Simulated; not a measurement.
# ZnTe2O3: one candidate of a structure search, part 4 of 4

The task: take a trial cell of ZnTe2O3 to zero force and stress.

DFT PBE, scalar-relativistic, plane waves, PAW.

### 5 Final relaxation

The end of the coarse run is made exact in the group found at a tolerance of 0.06 Å and reduced to its primitive cell.

The input, input.yaml:

```yaml
crystal:
  lattice:
    - [6.2312032783, 0.0, 0.0]
    - [-3.1156016391, 5.3963803351, 0.0]
    - [0.0, 0.0, 3.1074473709]
  atoms:
    - { symbol: Zn, position: [0.0, 0.0, 0.5] }
    - { symbol: Te, position: [0.3333333333, 0.6666666667, 0.0] }
    - { symbol: Te, position: [0.6666666667, 0.3333333333, 0.0] }
    - { symbol: O, position: [0.5, 0.0, 0.5] }
    - { symbol: O, position: [0.0, 0.5, 0.5] }
    - { symbol: O, position: [0.5, 0.5, 0.5] }
basis:
  ecutwfc: 420
kpoints:
  mp_grid: { grid: [6, 6, 12] }
hamiltonian:
  xc: pbe
scf:
  occupations: { method: gaussian, width: 0.1 }
output:
  forces: true
  stress: true
  eigenvalues: true
relax:
  adjacent_minimum: "off"
  f_tol: 0.01
  max_steps: 80
  cell: { stress_tol: 0.05 }
```

Launch:

```sh
$ dft run input.yaml --threads 1 --pin off --max-ram 2560MiB --backend cpu --events-out ev --progress --plain --runs-dir out
```

Log:

```text
Warning: RAYON_NUM_THREADS=1 ignored (pool sized by the plan → 1); use --threads N
Engine: dft, aarch64-unknown-linux-gnu
Pseudopotentials: kind: paw
Pseudopotential: Zn, paw, valence charge 12, recommended cutoff 420 eV (normal), Zn.paw
Pseudopotential: Te, paw, valence charge 16, recommended cutoff 420 eV (normal), Te.paw
Pseudopotential: O, paw, valence charge 6, recommended cutoff 420 eV (normal), O.paw
Functional definition: PBE
  parameter kappa = 0.804
  parameter beta = 0.06672455060314922
  exchange = pbe_x(kappa = kappa, mu = beta*pi^2/3)
  correlation = pbe_c(beta = beta)
Crystal: 6 atoms, lattice volume = 104.491 Å³
Basis set: ecut = 420 eV, 2051 PW (Γ), exchange–correlation on 90×90×48 points (8 copies of the dense FFT grid, shifted against one another)
Bands: 38, of which v1, the nominal top of the filled ones, is band 31 counted from 1 (30 counted from 0)
Symmetry: 24 space group operations
Space group: P6/mmm (ITA 191), of the structure as read, at distance tolerance 4.7e-5 Å
k-points: 49 of 432
Non-local potential: Zn, projectors of the file, l = 0: 2, l = 1: 2, l = 2: 3, l = 3: 1
Non-local potential: Te, projectors of the file, l = 0: 2, l = 1: 2, l = 2: 2, l = 3: 2
Non-local potential: O, projectors of the file, l = 0: 2, l = 1: 2, l = 2: 1
PAW form: soft (Blöchl's): semilocal exchange-correlation on the pseudo side does not see the compensation charge
PAW one-centre angular grid: Zn, 590 points (default); XC on 64 Gauss nodes
PAW one-centre angular grid: Te, 590 points (default); XC on 64 Gauss nodes
PAW one-centre angular grid: O, 110 points (default); XC on 64 Gauss nodes
Initial density: superposition of atomic densities (neutral atoms: chi_scale 0, normalization atom), corrected by the library's trained network
Initial wavefunctions: pseudopotential atomic-orbital guess
Functional: x = pbe(κ = 0.804, μ = 0.2195149727645171), c = pbe(β = 0.06672455060314922)
SCF iter   1: F=—  HF=-18973.669120 eV  |F-HF|=—  |Δ(HF+E_count)|=         —  Δρ=4.38e-3  dr2=2.41e-2  ethr=1.77e-3  ⟨swp⟩=7.0  Hψ=8294  notcnv=0
preconditioner: auto → Kerker (q_TF=auto, 2.501 Å⁻¹)  [metal: Δε(μ)=0.009 eV  Ē_g=9.918 eV  σ=0.100 eV  W_gap=0.05  n_scr=32 (ndim 8)  ℏωp=23.5 eV  f_vac=0.000  D(μ)=3.56/eV (n_scr^D=32)]
SCF iter   2: F=—  HF=-18973.665820 eV  |F-HF|=—  |Δ(HF+E_count)|=   3.30e-3  Δρ=2.31e-3  dr2=7.33e-3  ethr=3.88e-5  ⟨swp⟩=1.9  Hψ=2657  notcnv=0
SCF iter   3: F=—  HF=-18973.665756 eV  |F-HF|=—  |Δ(HF+E_count)|=   6.40e-5  Δρ=1.16e-3  dr2=1.48e-3  ethr=1.18e-5  ⟨swp⟩=2.2  Hψ=2631  notcnv=0
SCF iter   4: F=—  HF=-18973.665242 eV  |F-HF|=—  |Δ(HF+E_count)|=   5.14e-4  Δρ=5.19e-4  dr2=2.67e-4  ethr=2.38e-6  ⟨swp⟩=2.0  Hψ=2418  notcnv=0
SCF iter   5: F=—  HF=-18973.665313 eV  |F-HF|=—  |Δ(HF+E_count)|=   7.15e-5  Δρ=1.56e-4  dr2=3.89e-5  ethr=4.31e-7  ⟨swp⟩=2.0  Hψ=2685  notcnv=0
SCF iter   6: F=—  HF=-18973.665324 eV  |F-HF|=—  |Δ(HF+E_count)|=   1.12e-5  Δρ=7.72e-5  dr2=9.36e-6  ethr=6.28e-8  ⟨swp⟩=2.3  Hψ=3106  notcnv=0
SCF iter   7: F=—  HF=-18973.665328 eV  |F-HF|=—  |Δ(HF+E_count)|=   3.53e-6  Δρ=1.99e-5  dr2=4.81e-7  ethr=1.51e-8  ⟨swp⟩=2.0  Hψ=2675  notcnv=0
SCF iter   8: F=-18973.665328 eV  HF=-18973.665328 eV  |F-HF|=3.20e-8  |Δ(HF+E_count)|=   1.32e-7  Δρ=5.82e-6  dr2=4.98e-8  ethr=1.61e-10  ⟨swp⟩=9.2  Hψ=8101  notcnv=0
SCF 1 converged in 8 iterations: F = -18973.665328 eV  dr2 = 4.98e-8
relax step   1: F+E_penalty+E_count = -18973.66532806 eV  Δ(F+E_penalty+E_count) = +0.000e0 eV  max|allowed force component| = 5.590e-18 eV/Å  Δτ_max = 0.0000 Å  P = +0.265 GPa  Ω = 104.491 Å³  (8 SCF iters, dr2 threshold 1.00e-7 eV, accepted)
Crystal: 6 atoms, lattice volume = 104.747 Å³
Basis set: ecut = 420 eV, 2045 PW (Γ), exchange–correlation on 90×90×48 points (8 copies of the dense FFT grid, shifted against one another)
Initial density: handed on by an earlier stage of this run
Initial wavefunctions: those handed on with the density
iter 1 solved again at ethr=8.53e-7 eV; its pass at ethr=3.10e-3 eV (dr2=5.29e-4 eV) is discarded
SCF iter   1: F=—  HF=-18973.666553 eV  |F-HF|=—  |Δ(HF+E_count)|=         —  Δρ=8.08e-4  dr2=5.47e-4  ethr=8.53e-7  ⟨swp⟩=2.6  Hψ=9650  notcnv=0
preconditioner: auto → Kerker (q_TF=auto, 2.500 Å⁻¹)  [metal: Δε(μ)=0.015 eV  Ē_g=9.927 eV  σ=0.100 eV  W_gap=0.09  n_scr=32 (ndim 8)  ℏωp=23.5 eV  f_vac=0.000  D(μ)=3.37/eV (n_scr^D=32)]
SCF iter   2: F=—  HF=-18973.666451 eV  |F-HF|=—  |Δ(HF+E_count)|=   1.02e-4  Δρ=4.35e-4  dr2=1.97e-4  ethr=8.53e-7  ⟨swp⟩=1.0  Hψ=1862  notcnv=0
SCF iter   3: F=—  HF=-18973.666393 eV  |F-HF|=—  |Δ(HF+E_count)|=   5.80e-5  Δρ=8.35e-5  dr2=1.03e-5  ethr=3.18e-7  ⟨swp⟩=2.1  Hψ=2753  notcnv=0
SCF iter   4: F=—  HF=-18973.666392 eV  |F-HF|=—  |Δ(HF+E_count)|=   5.69e-7  Δρ=3.25e-5  dr2=1.25e-6  ethr=1.66e-8  ⟨swp⟩=2.0  Hψ=2543  notcnv=0
SCF iter   5: F=—  HF=-18973.666393 eV  |F-HF|=—  |Δ(HF+E_count)|=   1.76e-7  Δρ=3.13e-5  dr2=5.27e-7  ethr=2.02e-9  ⟨swp⟩=2.0  Hψ=2784  notcnv=0
SCF iter   6: F=-18973.666392 eV  HF=-18973.666392 eV  |F-HF|=5.06e-8  |Δ(HF+E_count)|=   3.52e-7  Δρ=9.30e-6  dr2=6.65e-8  ethr=8.50e-10  ⟨swp⟩=5.0  Hψ=6711  notcnv=0
SCF 2 converged in 6 iterations: F = -18973.666392 eV  dr2 = 6.65e-8
relax step   2: F+E_penalty+E_count = -18973.66639215 eV  Δ(F+E_penalty+E_count) = -1.064e-3 eV  max|allowed force component| = 3.951e-18 eV/Å  Δτ_max = 0.0000 Å  P = -0.226 GPa  Ω = 104.747 Å³  energy of the carried Pulay correction = -5.306e-4 eV  (6 SCF iters, dr2 threshold 6.00e-7 eV, accepted)
Crystal: 6 atoms, lattice volume = 104.398 Å³
Basis set: ecut = 420 eV, 2069 PW (Γ), exchange–correlation on 90×90×48 points (8 copies of the dense FFT grid, shifted against one another)
iter 1 solved again at ethr=5.35e-7 eV; its pass at ethr=3.10e-3 eV (dr2=3.32e-4 eV) is discarded
SCF iter   1: F=—  HF=-18973.667942 eV  |F-HF|=—  |Δ(HF+E_count)|=         —  Δρ=4.36e-4  dr2=3.95e-4  ethr=5.35e-7  ⟨swp⟩=3.0  Hψ=9275  notcnv=0
preconditioner: auto → Kerker (q_TF=auto, 2.501 Å⁻¹)  [metal: Δε(μ)=0.004 eV  Ē_g=9.943 eV  σ=0.100 eV  W_gap=0.02  n_scr=32 (ndim 8)  ℏωp=23.6 eV  f_vac=0.000  D(μ)=3.27/eV (n_scr^D=32)]
SCF iter   2: F=—  HF=-18973.667892 eV  |F-HF|=—  |Δ(HF+E_count)|=   5.01e-5  Δρ=2.64e-4  dr2=1.97e-4  ethr=5.35e-7  ⟨swp⟩=1.0  Hψ=1862  notcnv=0
SCF iter   3: F=—  HF=-18973.667855 eV  |F-HF|=—  |Δ(HF+E_count)|=   3.69e-5  Δρ=1.70e-4  dr2=3.67e-5  ethr=3.18e-7  ⟨swp⟩=2.0  Hψ=2421  notcnv=0
SCF iter   4: F=—  HF=-18973.667845 eV  |F-HF|=—  |Δ(HF+E_count)|=   1.05e-5  Δρ=6.28e-5  dr2=5.44e-6  ethr=5.92e-8  ⟨swp⟩=2.0  Hψ=2508  notcnv=0
iter 5 did not close the SCF: its close was put off for the readings that it lacked (scf_convergence_deferred on its scf_iter line)
SCF iter   5: F=-18973.667844 eV  HF=-18973.667844 eV  |F-HF|=1.79e-8  |Δ(HF+E_count)|=   4.85e-7  Δρ=1.07e-5  dr2=1.77e-7  ethr=8.77e-9  ⟨swp⟩=2.2  Hψ=2577  notcnv=0
SCF iter   6: F=-18973.667844 eV  HF=-18973.667844 eV  |F-HF|=6.00e-9  |Δ(HF+E_count)|=   2.73e-8  Δρ=4.27e-6  dr2=1.98e-8  ethr=2.86e-10  ⟨swp⟩=3.5  Hψ=7492  notcnv=0
SCF 3 converged in 6 iterations: F = -18973.667844 eV  dr2 = 1.98e-8
relax step   3: F+E_penalty+E_count = -18973.66784448 eV  Δ(F+E_penalty+E_count) = -1.452e-3 eV  max|allowed force component| = 2.217e-18 eV/Å  Δτ_max = 0.0000 Å  P = -0.143 GPa  Ω = 104.398 Å³  energy of the carried Pulay correction = +3.545e-4 eV  (6 SCF iters, dr2 threshold 1.94e-7 eV, accepted)
Crystal: 6 atoms, lattice volume = 104.171 Å³
iter 1 solved again at ethr=1.60e-7 eV; its pass at ethr=3.10e-3 eV (dr2=9.89e-5 eV) is discarded
SCF iter   1: F=—  HF=-18973.668504 eV  |F-HF|=—  |Δ(HF+E_count)|=         —  Δρ=1.76e-4  dr2=9.65e-5  ethr=1.60e-7  ⟨swp⟩=2.2  Hψ=8348  notcnv=0
preconditioner: auto → Kerker (q_TF=auto, 2.502 Å⁻¹)  [metal: Δε(μ)=0.008 eV  Ē_g=9.954 eV  σ=0.100 eV  W_gap=0.04  n_scr=32 (ndim 8)  ℏωp=23.6 eV  f_vac=0.000  D(μ)=3.25/eV (n_scr^D=32)]
SCF iter   2: F=—  HF=-18973.668501 eV  |F-HF|=—  |Δ(HF+E_count)|=   2.85e-6  Δρ=1.10e-4  dr2=5.05e-5  ethr=1.56e-7  ⟨swp⟩=1.0  Hψ=1862  notcnv=0
SCF iter   3: F=—  HF=-18973.668493 eV  |F-HF|=—  |Δ(HF+E_count)|=   7.81e-6  Δρ=9.94e-5  dr2=1.24e-5  ethr=8.14e-8  ⟨swp⟩=2.0  Hψ=2477  notcnv=0
SCF iter   4: F=—  HF=-18973.668487 eV  |F-HF|=—  |Δ(HF+E_count)|=   5.73e-6  Δρ=2.81e-5  dr2=1.03e-6  ethr=1.99e-8  ⟨swp⟩=2.0  Hψ=2524  notcnv=0
iter 5 did not close the SCF: its close was put off for the readings that it lacked (scf_convergence_deferred on its scf_iter line)
SCF iter   5: F=-18973.668487 eV  HF=-18973.668487 eV  |F-HF|=3.08e-8  |Δ(HF+E_count)|=   4.32e-8  Δρ=8.35e-6  dr2=6.22e-8  ethr=1.66e-9  ⟨swp⟩=2.4  Hψ=2558  notcnv=0
SCF iter   6: F=-18973.668487 eV  HF=-18973.668487 eV  |F-HF|=5.86e-10  |Δ(HF+E_count)|=   5.77e-9  Δρ=2.31e-6  dr2=5.59e-9  ethr=1.00e-10  ⟨swp⟩=3.6  Hψ=7254  notcnv=0
SCF 4 converged in 6 iterations: F = -18973.668487 eV  dr2 = 5.59e-9
relax step   4: F+E_penalty+E_count = -18973.66848706 eV  Δ(F+E_penalty+E_count) = -6.426e-4 eV  max|allowed force component| = 2.891e-18 eV/Å  Δτ_max = 0.0000 Å  P = +0.002 GPa  Ω = 104.171 Å³  energy of the carried Pulay correction = +9.075e-4 eV  (6 SCF iters, dr2 threshold 7.08e-8 eV, accepted)
Initial wavefunctions: pseudopotential atomic-orbital guess (no wavefunctions were taken with the density)
iter 1 solved again at ethr=5.47e-8 eV; its pass at ethr=3.10e-3 eV (dr2=3.39e-5 eV) is discarded
SCF iter   1: F=—  HF=-18973.667607 eV  |F-HF|=—  |Δ(HF+E_count)|=         —  Δρ=1.35e-4  dr2=8.58e-7  ethr=5.47e-8  ⟨swp⟩=3.8  Hψ=13320  notcnv=0
preconditioner: auto → Kerker (q_TF=auto, 2.502 Å⁻¹)  [metal: Δε(μ)=0.007 eV  Ē_g=9.952 eV  σ=0.100 eV  W_gap=0.04  n_scr=32 (ndim 8)  ℏωp=23.6 eV  f_vac=0.000  D(μ)=3.26/eV (n_scr^D=32)]
SCF iter   2: F=—  HF=-18973.667734 eV  |F-HF|=—  |Δ(HF+E_count)|=   1.27e-4  Δρ=6.89e-5  dr2=2.25e-7  ethr=1.38e-9  ⟨swp⟩=2.3  Hψ=2819  notcnv=0
SCF iter   3: F=—  HF=-18973.667775 eV  |F-HF|=—  |Δ(HF+E_count)|=   4.11e-5  Δρ=6.49e-6  dr2=1.91e-8  ethr=3.63e-10  ⟨swp⟩=2.0  Hψ=2892  notcnv=0
SCF iter   4: F=—  HF=-18973.667775 eV  |F-HF|=—  |Δ(HF+E_count)|=   4.66e-8  Δρ=1.77e-6  dr2=2.74e-9  ethr=3.07e-11  ⟨swp⟩=2.0  Hψ=2536  notcnv=0
SCF iter   5: F=—  HF=-18973.667775 eV  |F-HF|=—  |Δ(HF+E_count)|=   1.81e-9  Δρ=4.13e-7  dr2=4.04e-10  ethr=4.42e-12  ⟨swp⟩=2.0  Hψ=2617  notcnv=0
SCF iter   6: F=—  HF=-18973.667775 eV  |F-HF|=—  |Δ(HF+E_count)|=  2.18e-11  Δρ=1.85e-7  dr2=9.38e-11  ethr=1.00e-12  ⟨swp⟩=5.5  Hψ=6963  notcnv=0
SCF iter   7: F=-18973.667775 eV  HF=-18973.667775 eV  |F-HF|=0.00e0  |Δ(HF+E_count)|=  1.46e-11  Δρ=4.82e-8  dr2=2.64e-12  ethr=1.00e-12  ⟨swp⟩=4.4  Hψ=6167  notcnv=0
SCF 5 converged in 7 iterations: F = -18973.667775 eV  dr2 = 2.64e-12
relax step   5: F+E_penalty+E_count = -18973.66777486 eV  Δ(F+E_penalty+E_count) = +7.122e-4 eV  max|allowed force component| = 3.277e-18 eV/Å  Δτ_max = 0.0000 Å  P = -0.010 GPa  Ω = 104.171 Å³  stress off target by 3.36e-2 GPa  SCF on the basis re-selected at this cell (its energy is not comparable with the rows above)  (7 SCF iters)
basis re-selected at this cell: Δ(F+E_penalty+E_count) = +7.122e-4 eV, ΔP = -0.012 GPa vs the last step (what re-selecting the basis moved, of the pressure what is left beyond the Pulay correction that the steps carried, after the strain that the cell walked since its last selection, with what the two solves' SCF thresholds leave and, on support functions, any second-order correction that the steps lacked; it is no measure of the basis error at this ecutwfc). This SCF's stress stands 3.36e-2 GPa from its target on what of the cell is left free (relax.cell.stress_tol is 5.00e-2 GPa) and its largest allowed force component is 3.28e-18 eV/Å (relax.f_tol is 1.00e-2 eV/Å): within both
SCF converged after 7 iterations
Free energy (F): -18973.667775 eV
Harris-Foulkes:  -18973.667775 eV  (|F-HF|=0.00e0)
Internal energy: -18973.651497 eV  (E = F + TS)
E sigma→0 (E₀):  -18973.659636 eV
Entropy (-TS):   -0.016278 eV (-2.713 meV/atom)
Fermi energy:    9.195413 eV
--- Per-component energies (eV) ---
  E_band       = -513.899924
  E_kinetic    = 1008.187220
  E_local      = -5152.507533  (includes V_loc(G=0)·N_el)
  E_nonlocal   = 135.600564
  E_hartree    = 2644.922719
  E_xc         = -604.266498
  E_vxc        = -538.397963  (∫ρ·V_xc dr)
  E_paw        = -11621.158932  (= ΣΔE_a)
  E_vpaw       = -1256.633691  (= ΣTr[D̂ρ^β])
  E_aug_tail   = 0.005992  (compensation charges beyond the density's cutoff)
  E_ewald      = -5384.435029
  E_smearing   = -0.016278  (= −TS)
  E_closure    = -0.000000  (closes the sum)
  Σ components = -18973.667775   (vs F -18973.667775, Δ=0.00e0)
--- Forces (eV/Å), atoms counted from 1 ---
  atom   1  Zn     0.00000000     0.00000000     0.00000000
  atom   2  Te     0.00000000    -0.00000000     0.00000000
  atom   3  Te    -0.00000000     0.00000000     0.00000000
  atom   4  O      0.00000000     0.00000000     0.00000000
  atom   5  O     -0.00000000     0.00000000     0.00000000
  atom   6  O      0.00000000    -0.00000000     0.00000000
  max |Σ_I F_I| component: 1.16e-18 eV/Å
--- Stress (GPa, compression-positive) ---
       -0.032410      -0.000000      -0.000000
        0.000000      -0.032410      -0.000000
       -0.000000      -0.000000       0.033551
  P = ⅓ Tr σ = -0.0104 GPa (-0.104 kbar)
--- Band table (eV; the first three rows and the last of 49) ---
  k-point 0: bands = ["-29.5189", "-29.5133", "-29.4319", "-29.4319", "-29.4277", "-29.4277", "-29.4109", "-29.4109", "-29.4031", "-29.4031", "-10.9014", "-9.5916", "-9.5916", "-4.3847", "-0.8543", "2.6684", "2.6684", "2.7670", "2.8976", "2.8976", "3.0304", "3.0304", "4.2170", "5.4613", "5.4613", "5.5797", "5.5797", "5.9786", "6.3421", "7.7242", "7.7242", "8.0310", "11.1636", "11.4169", "11.4169", "14.3441", "14.3441", "14.3912"]
  k-point 1: bands = ["-29.5139", "-29.5083", "-29.4337", "-29.4337", "-29.4293", "-29.4293", "-29.4107", "-29.4107", "-29.4029", "-29.4029", "-10.8462", "-9.5625", "-9.5625", "-4.2809", "-1.0477", "2.7481", "2.7481", "2.7931", "2.8990", "2.8990", "3.0267", "3.0267", "4.3319", "5.0857", "5.0857", "5.4887", "5.4887", "6.0741", "6.3605", "7.2769", "8.2385", "8.2385", "11.2781", "11.2781", "11.6121", "13.3978", "14.3211", "14.3211"]
  k-point 2: bands = ["-29.5003", "-29.4945", "-29.4384", "-29.4384", "-29.4335", "-29.4335", "-29.4101", "-29.4101", "-29.4025", "-29.4025", "-10.6884", "-9.4813", "-9.4813", "-3.9699", "-1.5560", "2.8625", "2.9025", "2.9025", "2.9116", "2.9116", "3.0884", "3.0884", "4.1994", "4.1994", "4.6461", "5.5644", "5.5644", "5.7594", "6.3663", "6.4113", "9.1925", "9.1925", "10.8413", "10.8413", "12.1176", "12.2760", "14.3368", "14.3368"]
  k-point 48: bands = ["-29.4580", "-29.4542", "-29.4542", "-29.4503", "-29.4414", "-29.4414", "-29.4106", "-29.4040", "-29.4040", "-29.3980", "-9.5292", "-9.5292", "-9.1237", "-2.7053", "-2.7053", "1.8741", "1.8741", "1.9544", "2.8609", "2.8609", "2.9155", "2.9155", "3.0743", "4.6367", "4.6367", "5.0396", "5.1865", "6.0239", "6.0239", "9.2232", "9.2730", "10.0824", "10.5845", "10.5845", "10.6920", "10.6920", "12.7238", "14.8280"]
--- Relaxed structure (4 steps of the walk, 4 accepted, 1 SCFs on fresh bases) ---
  F+E_penalty+E_count = -18973.66777486 eV   max|allowed force component| = 3.277e-18 eV/Å   (the final SCF, on the basis selected at the relaxed cell)
  cell:  # Å, volume = 104.1710 Å³
    - [6.193052546219463, -2.869064277715948e-11, 0.0]
    - [-3.096526273084885, 5.363340832012302, 0.0]
    - [0.0, 0.0, 3.1362205933984875]
  atoms:
    - { symbol: Zn, position: [2.7762701342348467e-35, 1.1524667263224612e-35, 0.5000000000000001] }
    - { symbol: Te, position: [0.3333333333333334, 0.6666666666666669, 0.0] }
    - { symbol: Te, position: [0.6666666666666669, 0.3333333333333334, 0.0] }
    - { symbol: O, position: [0.5, 0.0, 0.5000000000000001] }
    - { symbol: O, position: [5.551115123125783e-17, 0.5000000000000001, 0.5000000000000001] }
    - { symbol: O, position: [0.5, 0.5000000000000001, 0.5000000000000001] }
```

Run time: 59 s. Hardware: 1 thread of Arm Neoverse V1, shared host; peak memory 0.47 GiB.

Step by step:

```
step  E - E(step 1) (eV/cell)  largest force component (eV/Å)  pressure (GPa)  volume (Å³)
   1                   0.0000                          0.0000            0.26       104.49
   2                  -0.0011                          0.0000           -0.23       104.75
   3                  -0.0025                          0.0000           -0.14       104.40
   4                  -0.0032                          0.0000            0.00       104.17
   5                  -0.0024                          0.0000           -0.01       104.17
```

Step 1 is the start. Step 5 repeats the geometry before it on a plane-wave basis chosen anew for that cell, so its energy need not be comparable with the rows above.

|  | before | after | change |
| --- | --- | --- | --- |
| a (Å) | 6.231 | 6.193 | -0.6 % |
| b (Å) | 6.231 | 6.193 | -0.6 % |
| c (Å) | 3.107 | 3.136 | +0.9 % |
| volume (Å³/atom) | 17.42 | 17.36 | -0.3 % |
| shortest distance (Å) | 2.377 | 2.378 | 0.0 % |
| space group (0.01 Å) | P6/mmm | P6/mmm | same |

The run keeps the 24 symmetry operations of the start, so it could not have lowered the symmetry.

### 6 The same system, input altered

Edit input.yaml of step 5 so:

```diff
@@ -20,6 +20,7 @@
   occupations: { method: gaussian, width: 0.1 }
+  max_iter: 50
 output:
   forces: true
+  eigenvalues: true
   stress: true
-  eigenvalues: true
 relax:
@@ -29 +30,4 @@
   cell: { stress_tol: 0.05 }
+magnetization:
+  spin_polarized: true
+  initial_magnetization: 40
```

Launch:

```sh
$ dft run input.yaml --threads 1 --pin off --max-ram 2560MiB --backend cpu --events-out ev --progress --plain --runs-dir out
```

Log (excerpt; [...] marks lines left out):

```text
Warning: RAYON_NUM_THREADS=1 ignored (pool sized by the plan → 1); use --threads N
[...]
[... 5 set-up lines as earlier in the session ...]
[...]
Crystal: 6 atoms, lattice volume = 104.491 Å³
Basis set: ecut = 420 eV, 2051 PW (Γ), exchange–correlation on 90×90×48 points (8 copies of the dense FFT grid, shifted against one another)
[...]
WARN: the starting moments were not kept: the SCF closed with an absolute magnetisation of 2.6e-5 μB, where they sum to 40 μB in size (6 sites). That is at most 0.1 of that sum. Measured as dr2_m measures the in/out step, that magnetisation stands 5.2e-11 eV from none, at or under the [...]
  cell:  # Å, volume = 104.1706 Å³
    - [6.193040201011045, -2.869058568072986e-11, 0.0]
    - [-3.0965201004806757, 5.363330140748197, 0.0]
    - [0.0, 0.0, 3.1362225789078613]
  atoms:
    - { symbol: Zn, position: [2.3866847368892869e-35, -2.0199147998597107e-35, 0.49999999999999994] }
    - { symbol: Te, position: [0.33333333333333326, 0.6666666666666666, 0.0] }
    - { symbol: Te, position: [0.6666666666666667, 0.3333333333333333, 0.0] }
    - { symbol: O, position: [0.4999999999999999, 0.0, 0.49999999999999994] }
    - { symbol: O, position: [0.0, 0.4999999999999999, 0.49999999999999994] }
    - { symbol: O, position: [0.49999999999999994, 0.49999999999999994, 0.49999999999999994] }
```

It took 4.3 min on 1 thread of Arm Neoverse V1, shared host; peak memory 0.69 GiB.

### 7 Checking the result

The run converged and reported no error, with warnings (seeded moment not kept). Its log warns: «the starting moments were not kept: the SCF closed with an absolute magnetisation of 2.6e-5 μB, where they sum to 40 μB in size (6 sites) ...»

In the input, magnetization.spin_polarized is true; magnetization.initial_magnetization is 40. What could go wrong: unrealistic starting moment. The run ends with a total moment of 0.00 μB. No harm here: the energy lies within 1 meV an atom of the sound run's.

The way back: delete magnetization.spin_polarized and magnetization.initial_magnetization (the default then holds).

```tsv
run	ending	energy change	pressure (GPa)	gap (eV)	force (eV/Å)	cycles	time
step 5	converged	0	0.0	0.00	0.00	-	59 s
altered	converged	0.0 meV/atom	0.0	0.00	0.00	-	4.3 min
```

With the changed spin polarisation the energy stays within 0.5 meV/atom: no moment survives, so both runs end on the same non-magnetic state.

### 8 Summary of results

This closing draws on all 4 parts. Changes of volume or cell count from the first structure of part 1.

```
                                                              quantity                                                                       value
                                symmetry at the end (tolerance 0.05 Å)                                                space group P6/mmm (No. 191)
                                                     conventional cell  a = 6.193 Å, b = 6.193 Å, c = 3.136 Å, α = 90.00°, β = 90.00°, γ = 120.00°
                                                                volume                                                               17.36 Å³/atom
energy over the elements (uncorrected; H, N, O, F and Cl as molecules)                                                               +0.03 eV/atom
                                                       gap on the mesh                                                                none (metal)
```

**Reading.** The space group P6/mmm (No. 191) is kept, and the volume per atom shrinks by 18.3 % from the first guess. The formation energy of this structure is too near zero to say whether it is bound against the elements. No finished test with a distortion of lower symmetry is shown, so the end may be a saddle point. Spin-orbit coupling is left out for Te.
